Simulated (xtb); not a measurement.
# Si2H4Br2 (SMILES Br[SiH2][SiH2]Br): GFN2-xTB

What is the vertical singlet–triplet gap of Si2H4Br2 at GFN2-xTB? 

The results are computed with xtb 6.7.1.

9 further runs of the same task are left out: 9 set aside as unsound or not needed.

## 1. Starting point

The species is Si2H4Br2 (8 atoms), meant as a singlet with charge 0. SMILES: `Br[SiH2][SiH2]Br`. The coordinates come from a GFN2-xTB relaxation. This is one conformer, not always the lowest.

Bond lengths: Br1–Si2 2.235 Å, Si2–Si3 2.312 Å, Si3–Br4 2.234 Å, Si2–H5 1.459 Å, Si2–H6 1.459 Å, Si3–H7 1.459 Å, Si3–H8 1.459 Å. Some angles: Br1–Si2–Si3 106.7°, Si2–Si3–Br4 106.8°, Br1–Si2–H5 104.5°, Br1–Si2–H6 104.6°, Si3–Si2–H5 115.5°, Si3–Si2–H6 114.8°, Si2–Si3–H7 115.1°, Si2–Si3–H8 115.4°, Br4–Si3–H7 104.5°, Br4–Si3–H8 104.4°.

## 2. Energy and forces at GFN2-xTB

The input, in.coord:

```
$coord angs
    -1.6676500     0.4095300     2.2070900  Br
    -0.3949400     0.9846000     0.4618700  Si
     0.4159900    -0.9809100    -0.4465500  Si
     1.4788400    -0.4296400    -2.3330100  Br
    -1.2841100     1.7542500    -0.4014500  H
     0.6232800     1.8653300     1.0245600  H
     1.4266300    -1.6621400     0.3558000  H
    -0.5980400    -1.9410300    -0.8683100  H
$end
```

Run with:

```console
$ xtb in.coord --json --grad | tee out.txt
```

What it wrote, shortened:

```text
* xtb version 6.7.1
[...]
          :  # basis functions                  44          :
[...]
          :  # electrons                        26          :
[...]
          :  Hamiltonian                  GFN2-xTB          :
[...]
          :  net charge                          0          :
          :  unpaired electrons                  0          :
[...]
   *** convergence criteria satisfied after 16 iterations ***
[...]
         ::                     SUMMARY                     ::
         :::::::::::::::::::::::::::::::::::::::::::::::::::::
         :: total energy             -13.754937781326 Eh    ::
         :: gradient norm              0.000831650589 Eh/a0 ::
         :: HOMO-LUMO gap              4.183314676810 eV    ::
         ::.................................................::
         :: SCC energy               -13.813596999932 Eh    ::
         :: -> isotropic ES            0.036368594260 Eh    ::
         :: -> anisotropic ES         -0.002896463874 Eh    ::
         :: -> anisotropic XC         -0.017273940002 Eh    ::
         :: -> dispersion             -0.006985309771 Eh    ::
         :: repulsion energy           0.058659218606 Eh    ::
         :: add. restraining           0.000000000000 Eh    ::
         :: total charge               0.000000000000 e     ::
         :::::::::::::::::::::::::::::::::::::::::::::::::::::
[...]
        13        2.0000           -0.4111350             -11.1876 (HOMO)
        14                         -0.2574010              -7.0042 (LUMO)
[...]
     #   Z          covCN         q      C6AA      α(0)
     1  35 Br       0.830    -0.269   192.317    22.359
     2  14 Si       3.611     0.436    99.532    19.152
     3  14 Si       3.612     0.436    99.535    19.153
     4  35 Br       0.830    -0.269   192.308    22.358
     5   1 H        0.919    -0.082     4.965     3.485
     6   1 H        0.919    -0.085     5.070     3.522
     7   1 H        0.919    -0.085     5.065     3.520
     8   1 H        0.920    -0.082     4.978     3.489
[...]
     #   Z sym  total        # sym  WBO       # sym  WBO       # sym  WBO
 ---------------------------------------------------------------------------
     1  35 Br   1.164 --     2 Si   1.084
     2  14 Si   3.752 --     1 Br   1.084     6 H    0.885     5 H    0.885
                             3 Si   0.804
     3  14 Si   3.752 --     4 Br   1.084     8 H    0.885     7 H    0.885
                             2 Si   0.804
     4  35 Br   1.164 --     3 Si   1.084
     5   1 H    0.993 --     2 Si   0.885
     6   1 H    0.993 --     2 Si   0.885
     7   1 H    0.993 --     3 Si   0.885
     8   1 H    0.993 --     3 Si   0.885
 ---------------------------------------------------------------------------
[...]
molecular dipole:
                 x           y           z       tot (Debye)
 q only:        0.076       0.010       0.050
   full:        0.169       0.023       0.123       0.535
molecular quadrupole (traceless):
[...]
          | TOTAL ENERGY              -13.754937781326 Eh   |
          | GRADIENT NORM               0.000831650589 Eh/α |
          | HOMO-LUMO GAP               4.183314676810 eV   |
           -------------------------------------------------
[...]
```

Standard error:

```text
normal termination of xtb
```

Run time: 0.029 s. Hardware: 1 thread of Intel Xeon 6975P-C (Granite Rapids), shared host.

## 3. The triplet

The input, mol.xyz:

```xyz
8
start
Br    -1.66765000     0.40953000     2.20709000
Si    -0.39494000     0.98460000     0.46187000
Si     0.41599000    -0.98091000    -0.44655000
Br     1.47884000    -0.42964000    -2.33301000
H     -1.28411000     1.75425000    -0.40145000
H      0.62328000     1.86533000     1.02456000
H      1.42663000    -1.66214000     0.35580000
H     -0.59804000    -1.94103000    -0.86831000
```

Run with:

```console
$ xtb mol.xyz --json --grad --uhf 2 > out.txt 2> xtb.err
```

What it wrote, shortened:

```text
* xtb version 6.7.1
[...]
          :  # basis functions                  44          :
[...]
          :  # electrons                        26          :
[...]
          :  Hamiltonian                  GFN2-xTB          :
[...]
          :  net charge                          0          :
          :  unpaired electrons                  2          :
[...]
   *** convergence criteria satisfied after 18 iterations ***
[...]
         ::                     SUMMARY                     ::
         :::::::::::::::::::::::::::::::::::::::::::::::::::::
         :: total energy             -13.600833730519 Eh    ::
         :: gradient norm              0.055438223467 Eh/a0 ::
         :: HOMO-LUMO gap              0.398281705107 eV    ::
         ::.................................................::
         :: SCC energy               -13.659492949126 Eh    ::
         :: -> isotropic ES            0.026531947002 Eh    ::
         :: -> anisotropic ES          0.001064052018 Eh    ::
         :: -> anisotropic XC         -0.014908203549 Eh    ::
         :: -> dispersion             -0.006865929282 Eh    ::
         :: repulsion energy           0.058659218606 Eh    ::
         :: add. restraining           0.000000000000 Eh    ::
         :: total charge               0.000000000000 e     ::
         :::::::::::::::::::::::::::::::::::::::::::::::::::::
[...]
        14        0.9995           -0.2476367              -6.7385 (HOMO)
        15        0.0005           -0.2330002              -6.3403 (LUMO)
[...]
     #   Z          covCN         q      C6AA      α(0)
     1  35 Br       0.830    -0.241   191.514    22.312
     2  14 Si       3.611     0.384   100.846    19.278
     3  14 Si       3.612     0.384   100.840    19.278
     4  35 Br       0.830    -0.241   191.501    22.312
     5   1 H        0.919    -0.071     4.635     3.367
     6   1 H        0.919    -0.073     4.699     3.390
     7   1 H        0.919    -0.073     4.693     3.388
     8   1 H        0.920    -0.071     4.649     3.372
[...]
          | TOTAL ENERGY              -13.600833730519 Eh   |
          | GRADIENT NORM               0.055438223467 Eh/α |
          | HOMO-LUMO GAP               0.398281705107 eV   |
           -------------------------------------------------
[...]
```

Standard error:

```text
normal termination of xtb
```

Run time: 0.033 s. Hardware: 1 thread of Intel Xeon 6975P-C (Granite Rapids), shared host.

## 4. Results

At GFN2-xTB:

| quantity | value |
| --- | --- |
| singlet: total energy | -13.75494 Eh |
| singlet: dipole moment | 0.54 D |
| singlet: HOMO energy | -11.19 eV |
| singlet: LUMO energy | -7.00 eV |
| singlet: HOMO–LUMO gap | 4.18 eV |
| singlet: dispersion energy | -18.34 kJ/mol |
| singlet: largest force on an atom | 0.029 eV/Å |
| singlet: mean polarisability (D4 model) | 97.0 bohr³ |
| triplet: total energy | -13.60083 Eh |
| triplet: dipole moment | 0.32 D |
| triplet: HOMO energy (partly filled) | -6.74 eV |
| triplet: LUMO energy | -6.34 eV |
| triplet: dispersion energy | -18.03 kJ/mol |
| triplet: largest force on an atom | 1.651 eV/Å |
| triplet: mean polarisability (D4 model) | 96.7 bohr³ |
| vertical energy of the triplet above the singlet | 4.193 eV |

The method runs without spin polarisation, so open shells lack the exchange term that lowers high spin: such gaps come out too high and can have the wrong sign. At this shape the triplet lies 4.19 eV (405 kJ/mol) above the singlet. Mulliken charges (singlet) run from -0.27 on Br1 to +0.44 on Si2. Mulliken charges (triplet) run from -0.24 on Br1 to +0.38 on Si3.
